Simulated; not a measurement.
# Li6SiS: what a guessed cell relaxes into

Where does this trial cell of Li6SiS go when cell and atoms are let free?

Computed with an electronic-structure code (DFT PBE, scalar-relativistic, plane waves, PAW, unless a step's input says otherwise).

## 1. The starting structure

Symmetry: Pm-3m, No. 221, cubic system. The conventional cell has a = 5.085 Å, b = 5.085 Å, c = 5.085 Å, α = 90.00°, β = 90.00°, γ = 90.00°. Li (site symmetry 4mm) is surrounded by 1 Si at 1.64 Å and 1 Li at 1.80 Å. Si (site symmetry m-3m) is surrounded by 6 Li at 1.64 Å. S (site symmetry m-3m) has 24 Li at 3.71 Å as nearest neighbours.

Coordinates:

```
CELL_PARAMETERS angstrom
5.08471 0.00000 0.00000
0.00000 5.08471 0.00000
0.00000 0.00000 5.08471
ATOMIC_POSITIONS crystal
Li 0.17698 0.50000 0.50000
Li 0.82302 0.50000 0.50000
Li 0.50000 0.17698 0.50000
Li 0.50000 0.82302 0.50000
Li 0.50000 0.50000 0.17698
Li 0.50000 0.50000 0.82302
Si 0.50000 0.50000 0.50000
S 0.00000 0.00000 0.00000
```

Recipe of the guess: random cell by space group and Wyckoff sites (Pm-3m, No. 221). Lengths come from tabulated atomic sizes and are only a guess.

## 2. The guess as it stands, on a coarse mesh

The input, input.yaml:

```yaml
crystal:
  lattice:
    - [5.08470713, 0.0, 0.0]
    - [0.0, 5.08470713, 0.0]
    - [0.0, 0.0, 5.08470713]
  atoms:
    - { symbol: Li, position: [0.17698446, 0.5, 0.5] }
    - { symbol: Li, position: [0.82301554, 0.5, 0.5] }
    - { symbol: Li, position: [0.5, 0.17698446, 0.5] }
    - { symbol: Li, position: [0.5, 0.82301554, 0.5] }
    - { symbol: Li, position: [0.5, 0.5, 0.17698446] }
    - { symbol: Li, position: [0.5, 0.5, 0.82301554] }
    - { symbol: Si, position: [0.5, 0.5, 0.5] }
    - { symbol: S, position: [0.0, 0.0, 0.0] }
basis:
  ecutwfc: 420
kpoints:
  mp_grid: { grid: [4, 4, 4] }
hamiltonian:
  xc: pbe
scf:
  occupations: { method: gaussian, width: 0.1 }
  lower_state_search: "off"
output:
  forces: true
  stress: true
  eigenvalues: true
```

Command:

```sh
$ dft run input.yaml --threads 1 --pin off --max-ram 2048MiB --backend cpu --events-out ev --progress --plain --runs-dir out
```

Standard output (excerpt; [...] marks lines left out):

```text
Warning: RAYON_NUM_THREADS=1 ignored (pool sized by the plan → 1); use --threads N
[...]
Pseudopotentials: kind: paw
Pseudopotential: Li, paw, valence charge 3, recommended cutoff 420 eV (normal), Li.paw
Pseudopotential: Si, paw, valence charge 4, recommended cutoff 420 eV (normal), Si.paw
Pseudopotential: S, paw, valence charge 6, recommended cutoff 420 eV (normal), S.paw
Functional definition: PBE
[...]
Crystal: 8 atoms, lattice volume = 131.461 Å³
Basis set: ecut = 420 eV, 2553 PW (Γ), exchange–correlation on 72×72×72 points (8 copies of the dense FFT grid, shifted against one another)
Bands: 22, of which v1, the nominal top of the filled ones, is band 14 counted from 1 (13 counted from 0)
Symmetry: 48 space group operations
[...]
  atom   3  Li    -0.00000000    -9.35105072     0.00000000
  atom   4  Li     0.00000000     9.35105072     0.00000000
  atom   5  Li     0.00000000     0.00000000    -9.35105072
  atom   6  Li     0.00000000     0.00000000     9.35105072
  atom   7  Si     0.00000000     0.00000000     0.00000000
  atom   8  S     -0.00000000     0.00000000    -0.00000000
[...]
--- Stress (GPa, compression-positive) ---
       43.774310       0.000000       0.000000
        0.000000      43.774310       0.000000
        0.000000       0.000000      43.774310
  P = ⅓ Tr σ = 43.7743 GPa (437.743 kbar)
--- Band table (eV; the first three rows and the last of 10) ---
  k-point 0: bands = ["-45.2110", "-45.0294", "-45.0294", "-44.7319", "-44.7319", "-44.7319", "-8.3258", "-4.6415", "0.3295", "0.3295", "0.3295", "2.2843", "2.2843", "2.2843", "2.3332", "5.1750", "5.1750", "5.7052", "5.7052", "5.7052"]
[...]
```

Run time: 2.9 s. Hardware: 1 thread of Intel Xeon Platinum 8375C at 2.90GHz (Ice Lake), shared host; peak memory 0.41 GiB.

A cheap, loose relaxation comes first.

(Continued in part 2 of 3.)
